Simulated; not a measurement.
Born–Oppenheimer molecular dynamics of a periodic cell of 16 atoms, KClO2 (host KClO2, host structure Cmcm). It starts from an unrelaxed structure (largest force component 0.24 eV/Å).

Theory: DFT PBE, scalar-relativistic, plane waves, PAW. Settings: accuracy low, cutoff 420 eV, k mesh 2x2x2, fermi-dirac smearing 0.05 eV, no spin polarisation.

```yaml
ensemble: NVT, Langevin thermostat
time_step: 1 fs
steps_asked: 80
set_temperature: 900 K
friction: 0.02 /fs
seed: 144714
```

First frame:

```xyz
16
Lattice="-6.2060 0.0000 0.0000 0.0000 -6.4436 0.0000 0.0000 0.0000 7.4493" Properties=species:S:1:pos:R:3
K -3.103 -3.222 0.000
K -3.103 -3.222 3.725
Cl 0.000 -3.424 1.862
Cl 0.000 -3.019 5.587
O -1.280 -4.351 1.862
O -4.926 -2.092 5.587
O -1.280 -2.092 5.587
O -4.926 -4.351 1.862
K 0.000 0.000 0.000
K 0.000 0.000 3.725
Cl -3.103 -0.202 1.862
Cl -3.103 -6.241 5.587
O -4.383 -1.130 1.862
O -1.823 -5.314 5.587
O -4.383 -5.314 5.587
O -1.823 -1.130 1.862
```

Q: What does the run give?

A: The run went to its last step.

* steps done: 80
* time covered: 80 fs
* mean temperature over the second half: 512 K
* spread of the potential energy over the second half: 12.5 meV per atom
* mean potential energy of the second half above the start: 59.4 meV per atom

The mean temperature of the second half is 43 % below the set value. A run of 0.08 ps of so small a system gives no equilibrium averages. Limits of this set-up: low accuracy level.

Q: What happens to the structure?

A: Mean squared displacements from the first frame to the last, about the centre of mass: K 0.16 Å², Cl 0.09 Å², O 0.09 Å². The details hang on the random start.

Q: How do temperature and energy run in time?

A: 
```json
{"time (fs)": "0.0", "T (K)": "844", "potential energy less start (eV)": "0.000"}
{"time (fs)": "6.0", "T (K)": "895", "potential energy less start (eV)": "0.092"}
{"time (fs)": "12.0", "T (K)": "778", "potential energy less start (eV)": "0.241"}
{"time (fs)": "18.0", "T (K)": "815", "potential energy less start (eV)": "0.280"}
{"time (fs)": "24.0", "T (K)": "506", "potential energy less start (eV)": "0.458"}
{"time (fs)": "30.0", "T (K)": "437", "potential energy less start (eV)": "0.633"}
{"time (fs)": "36.0", "T (K)": "391", "potential energy less start (eV)": "0.716"}
{"time (fs)": "42.0", "T (K)": "436", "potential energy less start (eV)": "0.669"}
{"time (fs)": "48.0", "T (K)": "565", "potential energy less start (eV)": "0.695"}
{"time (fs)": "54.0", "T (K)": "387", "potential energy less start (eV)": "0.813"}
{"time (fs)": "60.0", "T (K)": "539", "potential energy less start (eV)": "1.027"}
{"time (fs)": "66.0", "T (K)": "491", "potential energy less start (eV)": "1.120"}
{"time (fs)": "72.0", "T (K)": "478", "potential energy less start (eV)": "1.180"}
{"time (fs)": "78.0", "T (K)": "655", "potential energy less start (eV)": "1.136"}
```

Time of the run: 10 min on 1 thread of Arm Neoverse V1 (shared host), peak memory 0.6 GiB.
